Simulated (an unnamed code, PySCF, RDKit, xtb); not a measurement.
# SiH3TeClO: a search for the lowest isomer, part 2 of 2

Task: start from the formula SiH3TeClO, draw up candidate structures, narrow them down in stages, and characterise the one that lies lowest at 1000 K.

xtb, the unnamed code and PySCF; isolated molecules. The steps go on from the part before.

**10. Energies at the top level**

Single points at CCSD(T)/def2-SVP + MP2/def2-TZVPP - MP2/def2-SVP on the refined geometries decide the order.

c858a, CCSD(T)/def2-SVP:

The input, input.yaml:

```yaml
crystal:
  periodic: [false, false, false]
  atoms:
    - {symbol: Cl, position_ang: [1.331816, -1.449847, 0.516329]}
    - {symbol: O, position_ang: [1.176433, 1.504972, -0.380533]}
    - {symbol: Si, position_ang: [0.220091, 0.200832, -0.053516]}
    - {symbol: Te, position_ang: [-1.292407, 0.588974, 1.890130]}
    - {symbol: H, position_ang: [1.608521, 1.920822, 0.373612]}
    - {symbol: H, position_ang: [-0.478785, -0.106454, -1.320361]}
    - {symbol: H, position_ang: [-1.956737, 1.920299, 1.138579]}
basis:
  gaussian:
    orbitals: def2-SVP
magnetization:
  spin_polarized: false
  initial_magnetization: 0
correlation:
  method: ccsd_t
  frozen_orbitals: {H: 0, O: 1, Cl: 5, Si: 5, Te: 4}
```

Run with:

```bash
$ dft run input.yaml --threads 1 --pin off --max-ram 2610MiB --events-out events.jsonl --progress --plain --runs-dir runs
```

The log of the run, cut to the lines that bear on the results:

```text
Warning: RAYON_NUM_THREADS=1 ignored (pool sized by the plan → 1); use --threads N
Functional definition: HF
  name "HF"
[...]
941 factors; integrals over basis functions are off by at most 1.1e-3 eV
[...]
mean field -29710.78724970 eV, -1091.8512927315 hartree, gradient 1.8e-6 eV, S^2 0.000000; 0 other end points of the search recorded, 0 dependent functions left out
15 core orbitals not correlated: weight in the atoms' cores, before any rotation towards them, 1.000 or more for the frozen orbitals, at most 0.000 for the correlated occupied ones
reference -29710.78724970 eV, -1091.8512927315 hartree; 18, 18 occupied and 58, 58 virtual orbitals, 941 factors
second order -14.54059206 eV of doubles, -0.00000000 eV of singles
cycle   1  -15.16289454 eV  change   -6.2e-1 eV  update   9.0e-2
[...]
cycle   9  -15.59978421 eV  change   -1.8e-5 eV  update   1.8e-5
perturbative correction -0.37923529 eV, -0.0139366400 hartree
Total energy: -29726.76626921 eV, -1092.4385108675 hartree
```

Wall time 25 s (1 thread of Intel Xeon at 2.50GHz (Skylake/Cascade Lake), shared host); peak memory 0.32 GiB.

**11. c858a at MP2/def2-TZVPP**

Changes to input.yaml since step 10:

```diff
@@ -11,9 +11,3 @@
 basis:
-  gaussian:
-    orbitals: def2-SVP
-magnetization:
-  spin_polarized: false
-  initial_magnetization: 0
-correlation:
-  method: ccsd_t
-  frozen_orbitals: {H: 0, O: 1, Cl: 5, Si: 5, Te: 4}
+  gaussian: {orbitals: def2-TZVPP}
+correlation: {method: mp2, frozen_orbitals: {H: 0, O: 1, Cl: 5, Si: 5, Te: 4}}
```

Run with:

```bash
$ dft run input.yaml --threads 1 --pin off --max-ram 2610MiB --events-out events.jsonl --progress --plain --runs-dir runs
```

The log of the run, cut to the lines that bear on the results:

```text
Warning: RAYON_NUM_THREADS=1 ignored (pool sized by the plan → 1); use --threads N
Functional definition: HF
  name "HF"
[...]
1403 factors; integrals over basis functions are off by at most 1.1e-3 eV
[...]
mean field -29721.09703913 eV, -1092.2301705049 hartree, gradient 9.4e-6 eV, S^2 0.000000; 0 other end points of the search recorded, 0 dependent functions left out
15 core orbitals not correlated: weight in the atoms' cores, before any rotation towards them, 1.000 or more for the frozen orbitals, at most 0.000 for the correlated occupied ones
reference -29721.09703913 eV, -1092.2301705049 hartree; 18, 18 occupied and 174, 174 virtual orbitals, 1403 factors
second order -27.64769382 eV of doubles, -0.00000000 eV of singles
Total energy: -29748.74473295 eV, -1093.2462045124 hartree
```

Run time: 25 s. Hardware: 1 thread of Intel Xeon at 2.50GHz (Skylake/Cascade Lake), shared host; peak memory 0.45 GiB.

**12. c803b at CCSD(T)/def2-SVP**

The input, input.yaml:

```yaml
crystal:
  periodic: [false, false, false]
  atoms:
    - {symbol: Cl, position_ang: [-1.931548, 2.688623, 0.098190]}
    - {symbol: O, position_ang: [-0.609721, -0.033639, 0.715294]}
    - {symbol: Si, position_ang: [-1.536691, 0.724319, -0.423435]}
    - {symbol: Te, position_ang: [-3.749624, -0.384195, -0.524503]}
    - {symbol: H, position_ang: [-0.820624, 0.763930, -1.727294]}
    - {symbol: H, position_ang: [0.324419, 0.202029, 0.738521]}
    - {symbol: H, position_ang: [-3.028934, -1.843884, -0.879468]}
basis:
  gaussian:
    orbitals: def2-SVP
correlation:
  method: ccsd_t
  frozen_orbitals: {H: 0, O: 1, Cl: 5, Si: 5, Te: 4}
```

Run with:

```bash
$ dft run input.yaml --threads 1 --pin off --max-ram 2610MiB --events-out events.jsonl --progress --plain --runs-dir runs
```

The log of the run, cut to the lines that bear on the results:

```text
Warning: RAYON_NUM_THREADS=1 ignored (pool sized by the plan → 1); use --threads N
Functional definition: HF
  name "HF"
[...]
941 factors; integrals over basis functions are off by at most 1.0e-3 eV
[...]
mean field -29710.71581588 eV, -1091.8486675870 hartree, gradient 9.4e-7 eV, S^2 0.000000; 0 other end points of the search recorded, 0 dependent functions left out
15 core orbitals not correlated: weight in the atoms' cores, before any rotation towards them, 1.000 or more for the frozen orbitals, at most 0.000 for the correlated occupied ones
reference -29710.71581588 eV, -1091.8486675870 hartree; 18, 18 occupied and 58, 58 virtual orbitals, 941 factors
second order -14.52410523 eV of doubles, -0.00000000 eV of singles
cycle   1  -15.15621364 eV  change   -6.3e-1 eV  update   8.9e-2
[...]
cycle   8  -15.59118339 eV  change   -1.0e-5 eV  update   3.3e-5
perturbative correction -0.37567901 eV, -0.0138059491 hartree
Total energy: -29726.68267828 eV, -1092.4354389575 hartree
```

It took 27 s on 1 thread of Intel Xeon at 2.50GHz (Skylake/Cascade Lake), shared host; peak memory 0.33 GiB.

**13. Putting it together**

Energies in kcal/mol from c858a; G adds the thermal terms to the CCSD(T)/def2-SVP + MP2/def2-TZVPP - MP2/def2-SVP energy. The columns left of the relaxed level are at the tight-binding geometries.

```csv
label,SMILES,spin,GFN2-xTB,HF/STO-3G,r2SCAN-D4/def2-SVP,PBE0-D3(BJ)/def2-SVP,HF/def2-SVP,MP2/def2-SVP,CCSD(T)/def2-SVP + MP2/def2-TZVPP - MP2/def2-SVP,G,share at equilibrium,T1
c858a,O[Si@H](Cl)[TeH],singlet,0.0,0.0,0.0,0.0,0.0,0.0,0.0,0.0,54.6 %,0.010
c803b,O[Si@H](Cl)[TeH],singlet,-0.1,1.2,2.0,2.2,1.6,2.0,1.7,0.4,45.4 %,0.010
c421a,O[SiH2][Te]Cl,singlet,6.2,16.3,28.5,27.9,28.1,30.9,28.8,28.8,< 0.1 %,0.011
```

Bond lengths: Cl1–Si3 2.070 Å, O2–Si3 1.650 Å, Si3–Te4 2.493 Å, O2–H5 0.964 Å, Si3–H6 1.479 Å, Te4–H7 1.667 Å. Angles: Cl1–Si3–O2 111.9°, Cl1–Si3–Te4 103.6°, O2–Si3–Te4 112.5°, Cl1–Si3–H6 108.9°, O2–Si3–H6 105.6°, Te4–Si3–H6 114.4°, Si3–O2–H5 116.5°, Si3–Te4–H7 90.8°.

```xyz
7

Cl    1.3318   -1.4498    0.5163
O     1.1764    1.5050   -0.3805
Si    0.2201    0.2008   -0.0535
Te   -1.2924    0.5890    1.8901
H     1.6085    1.9208    0.3736
H    -0.4788   -0.1065   -1.3204
H    -1.9567    1.9203    1.1386
```

**14. Density, orbitals and dipole (PBE0/def2-TZVPD)**

The input, input.yaml:

```yaml
crystal:
  periodic: [false, false, false]
  atoms:
    - symbol: Cl
      position_ang: [1.331816, -1.449847, 0.516329]
    - symbol: O
      position_ang: [1.176433, 1.504972, -0.380533]
    - symbol: Si
      position_ang: [0.220091, 0.200832, -0.053516]
    - symbol: Te
      position_ang: [-1.292407, 0.588974, 1.890130]
    - symbol: H
      position_ang: [1.608521, 1.920822, 0.373612]
    - symbol: H
      position_ang: [-0.478785, -0.106454, -1.320361]
    - symbol: H
      position_ang: [-1.956737, 1.920299, 1.138579]
basis:
  gaussian:
    orbitals: def2-TZVPD
hamiltonian:
  xc: {name: PBE0}
output: {forces: true, orbitals: {seedname: orbitals}}
```

Run with:

```bash
$ dft run input.yaml --threads 1 --pin off --max-ram 2610MiB --events-out events.jsonl --progress --plain --runs-dir runs
```

The log of the run, cut to the lines that bear on the results:

```text
Warning: RAYON_NUM_THREADS=1 ignored (pool sized by the plan → 1); use --threads N
Functional definition: PBE0
  name "PBE0"
[...]
1418 factors; their error is unknown
[...]
mean field -29785.19360856 eV, -1094.5856759852 hartree, gradient 3.2e-5 eV, S^2 0.000000; 0 other end points of the search recorded, 0 dependent functions left out
[...]
reference -29785.19365558 eV, -1094.5856777132 hartree; 33, 33 occupied and 182, 182 virtual orbitals, 1418 factors
[...]
Atom 2 at     0.220091     0.200832    -0.053516 Å, force     0.300854     0.265371     0.017400 eV/Å
Atom 3 at    -1.292407     0.588974     1.890130 Å, force    -0.006140     0.073993    -0.116328 eV/Å
Atom 4 at     1.608521     1.920822     0.373612 Å, force    -0.067181    -0.062320    -0.118705 eV/Å
Atom 5 at    -0.478785    -0.106454    -1.320361 Å, force     0.088348     0.015935     0.084320 eV/Å
Atom 6 at    -1.956737     1.920299     1.138579 Å, force     0.052035    -0.096377     0.047453 eV/Å
Dipole moment:    -0.064168     0.236963     0.118559 e Å
```

Wall time 34 s (1 thread of Intel Xeon at 2.50GHz (Skylake/Cascade Lake), shared host); peak memory 0.61 GiB.

**15. Frequencies after a tight-binding relaxation (GFN2-xTB)**

The input, start.xyz:

```xyz
7
c858a
Cl     1.331816    -1.449847     0.516329
O      1.176433     1.504972    -0.380533
Si     0.220091     0.200832    -0.053516
Te    -1.292407     0.588974     1.890130
H      1.608521     1.920822     0.373612
H     -0.478785    -0.106454    -1.320361
H     -1.956737     1.920299     1.138579
```

Run with:

```bash
$ xtb start.xyz --gfn 2 --ohess tight
```

The log of the run, cut to the lines that bear on the results:

```text
[...]
         ::                     SUMMARY                     ::
         :::::::::::::::::::::::::::::::::::::::::::::::::::::
         :: total energy             -15.068233282742 Eh    ::
         :: gradient norm              0.000265833756 Eh/a0 ::
         :: HOMO-LUMO gap              4.457087198689 eV    ::
         ::.................................................::
         :: SCC energy               -15.128142221609 Eh    ::
         :: -> isotropic ES            0.043190008448 Eh    ::
         :: -> anisotropic ES         -0.002841607298 Eh    ::
         :: -> anisotropic XC         -0.003056441223 Eh    ::
         :: -> dispersion             -0.005598644269 Eh    ::
         :: repulsion energy           0.059908938867 Eh    ::
         :: add. restraining           0.000000000000 Eh    ::
         :: total charge               0.000000000000 e     ::
         :::::::::::::::::::::::::::::::::::::::::::::::::::::
[...]
          | TOTAL ENERGY              -15.068233282756 Eh   |
          | TOTAL ENTHALPY            -15.030144922283 Eh   |
          | TOTAL FREE ENERGY         -15.071210028076 Eh   |
          | GRADIENT NORM               0.000265763342 Eh/α |
[...]
```

**16. Electronic excitations (TD-PBE0/def2-SVPD)**

An in-house driver calls PySCF's response routines at TD-PBE0/def2-SVPD; it has no typed input.

The log of the run:

```text
coarse grid: 33352 points
cycle   1  E = -1090.8822303579  dE = -2.456e+01  |g| = 3.305e+00  |ddm| = 1.087e+01
cycle   2  E = -1079.2455233389  dE =  1.164e+01  |g| = 5.348e+00  |ddm| = 1.265e+01
cycle   3  E = -1093.9964194716  dE = -1.475e+01  |g| = 7.696e-01  |ddm| = 8.549e+00
cycle   4  E = -1094.1205298894  dE = -1.241e-01  |g| = 5.826e-01  |ddm| = 2.261e+00
cycle   5  E = -1094.2267135126  dE = -1.062e-01  |g| = 1.240e-01  |ddm| = 8.570e-01
cycle   6  E = -1094.2300705220  dE = -3.357e-03  |g| = 6.572e-02  |ddm| = 1.848e-01
cycle   7  E = -1094.2308695340  dE = -7.990e-04  |g| = 2.227e-02  |ddm| = 8.814e-02
cycle   8  E = -1094.2310143516  dE = -1.448e-04  |g| = 4.949e-03  |ddm| = 3.641e-02
cycle   9  E = -1094.2310224341  dE = -8.083e-06  |g| = 7.529e-04  |ddm| = 7.664e-03
final grid: 65040 points
cycle  10  E = -1094.2310288648  dE = -6.841e-08  |g| = 7.417e-04  |ddm| = 3.773e-03
cycle  11  E = -1094.2310287935  dE =  7.126e-08  |g| = 8.784e-04  |ddm| = 2.551e-03
cycle  12  E = -1094.2310290557  dE = -2.622e-07  |g| = 1.119e-04  |ddm| = 1.433e-03
cycle  13  E = -1094.2310290590  dE = -3.272e-09  |g| = 2.121e-05  |ddm| = 1.529e-04
cycle  14  E = -1094.2310290591  dE = -8.254e-11  |g| = 6.080e-06  |ddm| = 2.781e-05
converged SCF energy = -1094.2310290591

Static polarisability (au): isotropic 87.091, principal 75.022 81.532 104.719

Singlet excitations
state   eV       nm        f      main configurations
  1   4.4280    280.0   0.00052   H->L 0.99
  2   5.1975    238.5   0.02508   H->L+1 0.98
  3   5.7146    217.0   0.03901   H->L+2 0.75, H->L+3 0.17
  4   5.9417    208.7   0.01006   H->L+3 0.73, H-1->L 0.12, H->L+2 0.11
  5   6.4515    192.2   0.02669   H-1->L 0.47, H->L+4 0.23, H-1->L+1 0.10
  6   6.6412    186.7   0.03256   H->L+4 0.64, H-1->L+1 0.13, H-1->L 0.12
  7   6.7360    184.1   0.03163   H->L+5 0.81
  8   6.7926    182.5   0.11260   H->L+6 0.82

Triplet excitations (Tamm-Dancoff, eV): 3.9832 4.7246 5.3063
```

The roots found:

```csv
excited state,energy (eV),strength
1,4.428,0.0005
2,5.197,0.0251
3,5.715,0.0390
4,5.942,0.0101
5,6.452,0.0267
6,6.641,0.0326
7,6.736,0.0316
8,6.793,0.1126
```

**17. The cation at the same geometry (PBE0/def2-TZVPD)**

Changes to input.yaml since step 14:

```diff
@@ -18,6 +18,5 @@
 basis:
-  gaussian:
-    orbitals: def2-TZVPD
-hamiltonian:
-  xc: {name: PBE0}
-output: {forces: true, orbitals: {seedname: orbitals}}
+  gaussian: {orbitals: def2-TZVPD}
+total_charge: 1
+magnetization: {spin_polarized: true, initial_magnetization: 1}
+hamiltonian: {xc: pbe0}
```

Run with:

```bash
$ dft run input.yaml --threads 1 --pin off --max-ram 2610MiB --events-out events.jsonl --progress --plain --runs-dir runs
```

The log of the run, cut to the lines that bear on the results:

```text
Warning: RAYON_NUM_THREADS=1 ignored (pool sized by the plan → 1); use --threads N
Functional definition: PBE0
  name "PBE0"
[...]
1418 factors; their error is unknown
[...]
mean field -29776.27839240 eV, -1094.2580478343 hartree, gradient 2.1e-5 eV, S^2 0.754660; 2 other end points of the search recorded, 0 dependent functions left out
reference -29776.27843768 eV, -1094.2580494982 hartree; 33, 32 occupied and 182, 183 virtual orbitals, 1418 factors
Total energy: -29776.27843768 eV, -1094.2580494982 hartree
```

It took 59 s on 1 thread of Intel Xeon at 2.50GHz (Skylake/Cascade Lake), shared host; peak memory 0.74 GiB.

Difference from the parent: 8.92 eV.

**18. The anion at the same geometry (PBE0/def2-TZVPD)**

Changes to input.yaml since step 17:

```diff
@@ -18,5 +18,11 @@
 basis:
-  gaussian: {orbitals: def2-TZVPD}
-total_charge: 1
-magnetization: {spin_polarized: true, initial_magnetization: 1}
-hamiltonian: {xc: pbe0}
+  gaussian:
+    orbitals: def2-TZVPD
+total_charge: -1
+magnetization:
+  spin_polarized: true
+  initial_magnetization: 1
+hamiltonian:
+  xc: pbe0
+scf:
+  lower_state_search: off
```

Run with:

```bash
$ dft run input.yaml --threads 1 --pin off --max-ram 2610MiB --events-out events.jsonl --progress --plain --runs-dir runs
```

The log of the run, cut to the lines that bear on the results:

```text
Warning: RAYON_NUM_THREADS=1 ignored (pool sized by the plan → 1); use --threads N
Functional definition: PBE0
  name "PBE0"
[...]
1418 factors; their error is unknown
[...]
mean field -29784.77698140 eV, -1094.5703652193 hartree, gradient 1.5e-6 eV, S^2 0.751188; 0 other end points of the search recorded, 0 dependent functions left out
reference -29784.77703425 eV, -1094.5703671615 hartree; 34, 33 occupied and 181, 182 virtual orbitals, 1418 factors
Total energy: -29784.77703425 eV, -1094.5703671615 hartree
Checks for a lower state left out: stability, starts, cluster_reference, orbital_swaps, neighbouring_geometries, increment
```

Run time: 49 s. Hardware: 1 thread of Intel Xeon at 2.50GHz (Skylake/Cascade Lake), shared host; peak memory 0.75 GiB.

Parent less the species with the added electron: -0.42 eV. The extra electron isn't bound at this geometry, so the number measures the basis, not the molecule.

**19. The triplet at the same geometry (PBE0/def2-TZVPD)**

The input, input.yaml:

```yaml
crystal:
  periodic: [false, false, false]
  atoms:
    - {symbol: Cl, position_ang: [1.331816, -1.449847, 0.516329]}
    - {symbol: O, position_ang: [1.176433, 1.504972, -0.380533]}
    - {symbol: Si, position_ang: [0.220091, 0.200832, -0.053516]}
    - {symbol: Te, position_ang: [-1.292407, 0.588974, 1.890130]}
    - {symbol: H, position_ang: [1.608521, 1.920822, 0.373612]}
    - {symbol: H, position_ang: [-0.478785, -0.106454, -1.320361]}
    - {symbol: H, position_ang: [-1.956737, 1.920299, 1.138579]}
basis:
  gaussian: {orbitals: def2-TZVPD}
magnetization: {spin_polarized: true, initial_magnetization: 2}
hamiltonian: {xc: pbe0}
```

Run with:

```bash
$ dft run input.yaml --threads 1 --pin off --max-ram 2610MiB --events-out events.jsonl --progress --plain --runs-dir runs
```

The log of the run, cut to the lines that bear on the results:

```text
Warning: RAYON_NUM_THREADS=1 ignored (pool sized by the plan → 1); use --threads N
Functional definition: PBE0
  name "PBE0"
[...]
1418 factors; their error is unknown
[...]
mean field -29781.17477193 eV, -1094.4379864630 hartree, gradient 2.1e-5 eV, S^2 2.006660; 4 other end points of the search recorded, 0 dependent functions left out
reference -29781.17483170 eV, -1094.4379886596 hartree; 34, 32 occupied and 181, 183 virtual orbitals, 1418 factors
Total energy: -29781.17483170 eV, -1094.4379886596 hartree
```

It took 77 s on 1 thread of Intel Xeon at 2.50GHz (Skylake/Cascade Lake), shared host; peak memory 0.77 GiB.

It lies 4.02 eV above the singlet.

**20. Outcome**

The summary covers parts 1 to 2.

```
                                                       quantity                                                                                value
                                         lowest structure found                                                        O[Si@H](Cl)[TeH], singlet, C1
                                                  next finalist                                  O[Si@H](Cl)[TeH], singlet, 0.4 kcal/mol higher in G
                      share at equilibrium, among the finalists                                                                               54.6 %
                                                         funnel  41 starts, 38 minima at GFN2-xTB, 13 screening runs, 1 rescued, 3 relaxed, 3 ranked
harmonic wavenumbers, lowest and highest (PBE0-D3(BJ)/def2-SVP)                                                                    111 and 3910 cm⁻¹
                            rotational constants, same geometry                                                         0.1276, 0.0364, 0.02973 cm⁻¹
                                dipole moment (PBE0/def2-TZVPD)                                                                               1.31 D
                                  HOMO energy (PBE0/def2-TZVPD)                                                                             -6.89 eV
                                  LUMO energy (PBE0/def2-TZVPD)                                                                             -0.96 eV
                                HOMO–LUMO gap (PBE0/def2-TZVPD)                                                                              5.93 eV
                          lowest excitation (TD-PBE0/def2-SVPD)                                                                  4.43 eV (f = 0.001)
                   strongest of the states computed, same level                                                                  6.79 eV (f = 0.113)
            lowest triplet excitation, same level, Tamm-Dancoff                                                                              3.98 eV
                                     vertical ionisation energy                                                                              8.92 eV
                                     vertical electron affinity                                   -0.42 eV (unbound: the value depends on the basis)
                                  vertical triplet less singlet                                                                             +4.02 eV
```

In words: The search ends on `O[Si@H](Cl)[TeH]`. The next finalist is drawn with the same bonds. At 0.4 kcal/mol the two aren't resolved. GFN2-xTB, HF/STO-3G, r2SCAN-D4/def2-SVP, PBE0-D3(BJ)/def2-SVP, HF/def2-SVP and MP2/def2-SVP already put its bonding pattern lowest among the structures in one piece. Spin-orbit coupling, which matters for elements this heavy, is left out. One minimum inside the window was never screened. The search is not exhaustive (a finite list of starts, one conformer a finalist), so a lower isomer can't be ruled out. Patterns outside the rules of the enumeration were met only by chance.
